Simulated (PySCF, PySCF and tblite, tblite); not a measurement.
# C3H6FNSSi2: telling isomers apart by computed NMR, part 3 of 3

PySCF and tblite. Atoms count from 0. Earlier steps stand in the parts before.

## (17) Shieldings, isomer C, conformer 1: HCTH407/def2-SVP

What the job is given:

```
{"job": {"xc": "HCTH407", "basis": "def2-SVP", "kind": "nmr", "pop": false}, "charge": 0, "multiplicity": 1}
F     -1.939900     2.238600     0.045300
C     -0.903300     1.409500     0.034800
S      0.728700     1.912000     0.162200
C      1.212900     0.281000     0.068400
Si     2.982000    -0.172600     0.144300
N      0.245600    -0.621900    -0.032100
C     -0.973500     0.039800    -0.052000
Si    -2.611100    -0.859800    -0.185000
H      3.206700    -1.644100     0.053500
H      3.601500     0.306200     1.406500
H      3.722600     0.460800    -0.989300
H     -3.480000    -0.585800     0.993700
H     -2.440900    -2.336900    -0.266000
H     -3.351900    -0.427400    -1.406600
```

Output:

```text
coarse grid: 14000 points
cycle   1  E = -1248.9785247864  dE =  9.304e-01  |g| = 5.771e-01  |ddm| = 4.217e+00
cycle   2  E = -1248.6192005634  dE =  3.593e-01  |g| = 1.333e+00  |ddm| = 2.213e+00
cycle   3  E = -1249.0285360783  dE = -4.093e-01  |g| = 3.060e-01  |ddm| = 1.848e+00
cycle   4  E = -1249.0501352212  dE = -2.160e-02  |g| = 1.053e-01  |ddm| = 4.540e-01
cycle   5  E = -1249.0523702211  dE = -2.235e-03  |g| = 2.922e-02  |ddm| = 1.239e-01
cycle   6  E = -1249.0525014322  dE = -1.312e-04  |g| = 1.763e-02  |ddm| = 4.752e-02
cycle   7  E = -1249.0525845273  dE = -8.310e-05  |g| = 5.172e-03  |ddm| = 2.528e-02
cycle   8  E = -1249.0525918825  dE = -7.355e-06  |g| = 9.468e-04  |ddm| = 6.307e-03
final grid: 124056 points
cycle   9  E = -1249.2080080319  dE = -2.736e-05  |g| = 8.164e-03  |ddm| = 3.989e-02
cycle  10  E = -1249.2079665722  dE =  4.146e-05  |g| = 1.670e-02  |ddm| = 2.489e-02
cycle  11  E = -1249.2080172734  dE = -5.070e-05  |g| = 2.904e-03  |ddm| = 1.889e-02
cycle  12  E = -1249.2080196139  dE = -2.340e-06  |g| = 3.291e-04  |ddm| = 3.552e-03
cycle  13  E = -1249.2080196409  dE = -2.696e-08  |g| = 1.261e-04  |ddm| = 5.880e-04
cycle  14  E = -1249.2080196439  dE = -3.030e-09  |g| = 6.585e-05  |ddm| = 1.679e-04
cycle  15  E = -1249.2080196450  dE = -1.070e-09  |g| = 1.627e-05  |ddm| = 8.073e-05
cycle  16  E = -1249.2080196450  dE = -6.321e-11  |g| = 6.765e-06  |ddm| = 2.752e-05
converged SCF energy = -1249.2080196450

GIAO shielding tensors (ppm)
atom      isotropic    diamagn.    paramagn.     s11        s22        s33       span
  0 F      313.534     467.047    -153.513    224.402    271.850    444.351    219.949
  1 C       18.930     260.915    -241.986    -36.869     46.552     47.106     83.976
  2 S      302.178    1058.606    -756.427    103.964    313.843    488.729    384.765
  3 C       45.977     257.938    -211.962     -9.912     34.964    112.878    122.789
  4 Si     478.421     881.001    -402.580    441.135    482.633    511.494     70.359
  5 N      -88.712     322.950    -411.662   -355.579   -125.954    215.397    570.975
  6 C       60.483     256.883    -196.400      6.715     48.316    126.417    119.702
  7 Si     483.870     880.862    -396.992    456.229    484.604    510.778     54.549
  8 H       26.887      28.140      -1.253     23.526     25.693     31.442      7.917
  9 H       26.996      28.245      -1.249     23.517     25.687     31.784      8.267
 10 H       26.898      28.091      -1.193     23.452     25.605     31.637      8.185
 11 H       26.960      28.342      -1.383     23.625     25.581     31.674      8.049
 12 H       26.902      28.491      -1.589     23.373     25.806     31.528      8.155
 13 H       26.921      28.280      -1.358     23.593     25.534     31.636      8.043
```

It took 77 s on 1 thread of Intel Xeon at 2.50GHz, shared host; peak memory 0.65 GiB.

Key values: HOMO -6.49 eV, LUMO -2.39 eV; dipole 1.33 D.

The input is unsound on purpose (geometries not relaxed beyond the force field), so these values are not to be used.

## (18) Single-point energy, isomer C, conformer 1: r2SCAN/cc-pVDZ

Changed since step 17:

```diff
@@ -1,2 +1,2 @@
-{"job": {"xc": "HCTH407", "basis": "def2-SVP", "kind": "nmr", "pop": false}, "charge": 0, "multiplicity": 1}
+{"job": {"xc": "r2SCAN", "basis": "cc-pVDZ", "kind": "sp"}, "charge": 0, "multiplicity": 1}
 F     -1.939900     2.238600     0.045300
```

Output:

```text
coarse grid: 59936 points
cycle   1  E = -1249.3977611547  dE =  1.042e+00  |g| = 5.122e-01  |ddm| = 7.275e+00
cycle   2  E = -1249.1328700939  dE =  2.649e-01  |g| = 1.131e+00  |ddm| = 2.327e+00
cycle   3  E = -1249.4408467287  dE = -3.080e-01  |g| = 2.422e-01  |ddm| = 1.773e+00
cycle   4  E = -1249.4543253197  dE = -1.348e-02  |g| = 8.139e-02  |ddm| = 4.196e-01
cycle   5  E = -1249.4555756918  dE = -1.250e-03  |g| = 2.096e-02  |ddm| = 1.240e-01
cycle   6  E = -1249.4556474954  dE = -7.180e-05  |g| = 1.265e-02  |ddm| = 5.050e-02
cycle   7  E = -1249.4556903433  dE = -4.285e-05  |g| = 3.571e-03  |ddm| = 2.321e-02
cycle   8  E = -1249.4556938390  dE = -3.496e-06  |g| = 6.914e-04  |ddm| = 6.370e-03
final grid: 124056 points
cycle   9  E = -1249.4558280977  dE = -1.836e-06  |g| = 1.657e-03  |ddm| = 1.326e-02
cycle  10  E = -1249.4558264659  dE =  1.632e-06  |g| = 3.129e-03  |ddm| = 6.625e-03
cycle  11  E = -1249.4558286552  dE = -2.189e-06  |g| = 5.046e-04  |ddm| = 4.281e-03
cycle  12  E = -1249.4558287130  dE = -5.781e-08  |g| = 2.263e-04  |ddm| = 1.129e-03
cycle  13  E = -1249.4558287282  dE = -1.520e-08  |g| = 3.661e-05  |ddm| = 3.991e-04
cycle  14  E = -1249.4558287284  dE = -2.792e-10  |g| = 2.072e-05  |ddm| = 8.546e-05
converged SCF energy = -1249.4558287284
```

It took 80 s on 1 thread of Intel Xeon at 2.50GHz, shared host; peak memory 0.54 GiB.

This run: HOMO -6.47 eV, LUMO -2.13 eV; dipole 1.23 D.

The input is unsound on purpose (geometries not relaxed beyond the force field), so these values are not to be used.

## (19) The ensemble, isomer C: properties at HCTH407/def2-SVP (faulty)

What the job is given:

```
{"job": {"study": "conf", "smiles": "Fc1sc([SiH3])nc1[SiH3]", "search": {"seed": 7235, "n_embed": 45, "ff_keep": 10, "window": 2.5, "nmax": 4, "temps": [250, 298.15, 350], "t_ref": 298.15, "order": 0.002}, "level": {"nmr": {"xc": "HCTH407", "basis": "def2-SVP"}, "sp": {"xc": "r2SCAN", "basis": "cc-pVDZ"}, "alter": {"geometry": "force_field"}, "change": "geometries not relaxed beyond the force field"}, "kind": "conf"}, "charge": 0, "multiplicity": 1}
F     -1.939900     2.238600     0.045300
C     -0.903300     1.409500     0.034800
S      0.728700     1.912000     0.162200
C      1.212900     0.281000     0.068400
Si     2.982000    -0.172600     0.144300
N      0.245600    -0.621900    -0.032100
C     -0.973500     0.039800    -0.052000
Si    -2.611100    -0.859800    -0.185000
H      3.206700    -1.644100     0.053500
H      3.601500     0.306200     1.406500
H      3.722600     0.460800    -0.989300
H     -3.480000    -0.585800     0.993700
H     -2.440900    -2.336900    -0.266000
H     -3.351900    -0.427400    -1.406600
```

Output:

```text
conformer  sym    E(xTB)   E(DFT)   G(298.15 K)  weight  dipole/D
    1     Cs      0.000    0.000    0.000   1.0000    1.234

mean shielding (ppm) by class
class atoms           250 K   298.15 K      350 K
  0 F  0            313.534    313.534    313.534
  1 C  1              18.93      18.93      18.93
  2 S  2            302.178    302.178    302.178
  3 C  3             45.977     45.977     45.977
  4 Si 4            478.421    478.421    478.421
  5 N  5            -88.712    -88.712    -88.712
  6 C  6             60.483     60.483     60.483
  7 Si 7             483.87     483.87     483.87
  8 H  8,9,10        26.927     26.927     26.927
  9 H  11,12,13      26.928     26.928     26.928
```

Run time: 2.6 min. Hardware: 1 thread of Intel Xeon at 2.50GHz, shared host. This counts the runs that the step sums up.

These numbers rest on a deliberate fault (geometries not relaxed beyond the force field) and serve as a test alone.

Against the first level, at 298 K (shieldings, ppm; largest changes first):

```
        atoms  mPW1PW91/pcSseg-1 in acetonitrile  HCTH407/def2-SVP (faulty)  change
           S2                                195                        302    +107
          Si4                              420.6                      478.4   +57.9
          Si7                              429.0                      483.9   +54.9
           N5                             -119.8                      -88.7   +31.1
           C1                               -4.0                       18.9   +23.0
           C3                               23.4                       46.0   +22.5
           C6                               53.1                       60.5    +7.4
           F0                              312.7                      313.5    +0.8
  H8, H9, H10                              27.19                      26.93   -0.26
H11, H12, H13                              27.16                      26.93   -0.24
```

Weights: from B3LYP/def2-SVP in acetonitrile energies 1: 100 %; from r2SCAN/cc-pVDZ energies 1: 100 % (with a dispersion term where the level has one and the same thermal terms, so they don't follow from the SCF energies alone). Times: 2.3 min and 2.6 min.

## (20) Which isomer fits the signals?

What the job is given:

```
{"job": {"study": "set", "relation": "regioisomers", "members": [{"smiles": "[F:1][c:2]1[n:3][c:4]([SiH3:5])[c:6]([SiH3:7])[s:8]1"}, {"smiles": "[F:1][c:2]1[n:3][c:4]([SiH3:5])[s:6][c:7]1[SiH3:8]"}, {"smiles": "[F:1][c:2]1[s:3][c:4]([SiH3:5])[n:6][c:7]1[SiH3:8]"}], "charge": 0, "search": {"seed": 7235, "n_embed": 45, "ff_keep": 10, "window": 2.5, "nmax": 4, "temps": [250, 298.15, 350], "t_ref": 298.15, "order": 0.002}, "level": {"nmr": {"xc": "mPW1PW91", "basis": "pcSseg-1", "solvent": "acetonitrile"}, "sp": {"xc": "B3LYP", "basis": "def2-SVP", "solvent": "acetonitrile"}}, "dp4": {"C": [1.5, 10], "H": [0.12, 10]}, "second_levels": [{"nmr": {"xc": "HCTH407", "basis": "def2-SVP"}, "wide": true, "sp": {"xc": "r2SCAN", "basis": "cc-pVDZ"}, "change": "HCTH407/def2-SVP; energies r2SCAN/cc-pVDZ"}, {"nmr": {"xc": "HCTH407", "basis": "def2-SVP"}, "sp": {"xc": "r2SCAN", "basis": "cc-pVDZ"}, "alter": {"geometry": "force_field"}, "bad": "geometries not relaxed beyond the force field", "change": "geometries not relaxed beyond the force field"}], "kind": "set"}, "charge": 0, "multiplicity": 1}
F      3.639659    -1.129661     0.618970
C      2.376958    -0.818092     0.399917
N      1.932419     0.374577     0.373803
C      0.591065     0.403429     0.126868
Si    -0.203797     2.110868     0.060166
C      0.007893    -0.820819    -0.038395
Si    -1.770032    -1.307557    -0.390921
S      1.203566    -2.079550     0.123575
H      0.849199     3.089924     0.301136
H     -1.242949     2.179158     1.091509
H     -0.807211     2.289872    -1.263440
H     -2.232709    -2.167357     0.700126
H     -2.546994    -0.073380    -0.474002
H     -1.797742    -2.051886    -1.651479
```

Output:

```text
isomer  G rel   conformers  SMILES
A     4.678      1   Fc1nc([SiH3])c([SiH3])s1
B     0.000      1   Fc1nc([SiH3])sc1[SiH3]
C    11.340      1   Fc1sc([SiH3])nc1[SiH3]

signals of isomer C at the second level: probabilities [0.00199, 0.0, 0.99801]

signals of isomer C at the second level: probabilities [1.0, 0.0, 0.0]
```

The 3 candidates (regioisomers), with energies and dipoles from their ensembles above, at 298 K; shieldings at mPW1PW91/pcSseg-1 in acetonitrile:

```
isomer                    SMILES  conformers     ΔE     ΔG  μ rms (D)
     A  Fc1nc([SiH3])c([SiH3])s1           1   4.18   4.68       2.76
     B    Fc1nc([SiH3])sc1[SiH3]           1   0.00   0.00       2.76
     C    Fc1sc([SiH3])nc1[SiH3]           1  11.42  11.34       1.32
```

Energies in kcal/mol.

The signals of isomer C, computed at a second level (HCTH407/def2-SVP), stand in for a spectrum. The test takes 3 C values. Each candidate's shieldings are matched to them as sorted lists by a straight-line fit, or by a shift alone where signals are few or close (slope 1; a small slope inflates the errors), and the errors are weighed by Student-t tails (C: width 1.5 ppm).

| candidate | C slope | C mean error | C largest | P(C) | P(all) |
| --- | --- | --- | --- | --- | --- |
| A | 1.00 | 4.2 | 6.4 | 0.2 | 0.2 |
| B | 1.00 | 14.7 | 22.0 | 0.0 | 0.0 |
| C | 1.00 | 2.3 | 3.5 | 99.8 | 99.8 |

Errors in ppm, probabilities in per cent.

The signals of isomer C, computed at a second level (HCTH407/def2-SVP on force-field geometries), stand in for a spectrum. The test takes 3 C values. Each candidate's shieldings are matched to them as sorted lists by a straight-line fit, or by a shift alone where signals are few or close (slope 1; a small slope inflates the errors), and the errors are weighed by Student-t tails (C: width 1.5 ppm). That second level is unsound on purpose: geometries not relaxed beyond the force field.

| candidate | C slope | C mean error | C largest | P(C) | P(all) |
| --- | --- | --- | --- | --- | --- |
| A | 1.00 | 2.8 | 4.2 | 100.0 | 100.0 |
| B | 1.00 | 15.6 | 23.4 | 0.0 | 0.0 |
| C | 1.00 | 6.8 | 10.2 | 0.0 | 0.0 |

Errors in ppm, probabilities in per cent.

## (21) Results

The summary covers parts 1 to 3.

| quantity | value |
| --- | --- |
| conformers, isomer A | 1; the first in weight is no. 1 (Cs), 100 % at 298 K |
| root-mean-square dipole, isomer A | 2.76 D |
| averaged 13C shifts, isomer A (mPW1PW91/pcSseg-1 in acetonitrile) | 188.4, 154.3, 141.3 ppm |
| averaged 1H shifts, isomer A (mPW1PW91/pcSseg-1 in acetonitrile) | 4.62, 4.57 ppm |
| averaged 29Si shifts, isomer A (mPW1PW91/pcSseg-1 in acetonitrile) | -76.1, -81.2 ppm |
| conformers, isomer B | 1; the first in weight is no. 1 (Cs), 100 % at 298 K |
| root-mean-square dipole, isomer B | 2.76 D |
| averaged 13C shifts, isomer B (mPW1PW91/pcSseg-1 in acetonitrile) | 179.8, 176.9, 116.2 ppm |
| averaged 1H shifts, isomer B (mPW1PW91/pcSseg-1 in acetonitrile) | 4.66, 4.60 ppm |
| averaged 29Si shifts, isomer B (mPW1PW91/pcSseg-1 in acetonitrile) | -72.9, -86.0 ppm |
| conformers, isomer C | 1; the first in weight is no. 1 (Cs), 100 % at 298 K |
| root-mean-square dipole, isomer C | 1.32 D |
| averaged 13C shifts, isomer C (mPW1PW91/pcSseg-1 in acetonitrile) | 191.0, 163.5, 133.9 ppm |
| averaged 1H shifts, isomer C (mPW1PW91/pcSseg-1 in acetonitrile) | 4.57, 4.55 ppm |
| averaged 29Si shifts, isomer C (mPW1PW91/pcSseg-1 in acetonitrile) | -72.9, -81.3 ppm |
| lowest in free energy | isomer B |
| signals of C (HCTH407/def2-SVP) | best fit C, 100 % |
| signals of C (HCTH407/def2-SVP on force-field geometries), unsound level | best fit A, 100 % |

The search found one conformer for isomer A in the window, so the averages are its own values. The search found one conformer for isomer B in the window, so the averages are its own values. The search found one conformer for isomer C in the window, so the averages are its own values. Between mPW1PW91/pcSseg-1 in acetonitrile and HCTH407/def2-SVP, S2 of isomer C changes most, by 82 ppm of raw shielding. The level with a deliberate fault (geometries not relaxed beyond the force field) differs from the sound values by up to 106.8 ppm; the change from mPW1PW91/pcSseg-1 in acetonitrile to HCTH407/def2-SVP (faulty) is part of that gap. The test names the right isomer, C, with 100 %. The test prefers A (100 %) although the signals are those of C on the faulty level. The stand-in spectrum is computed, so it shares conformers and some errors with the candidates; a measured one would test harder.
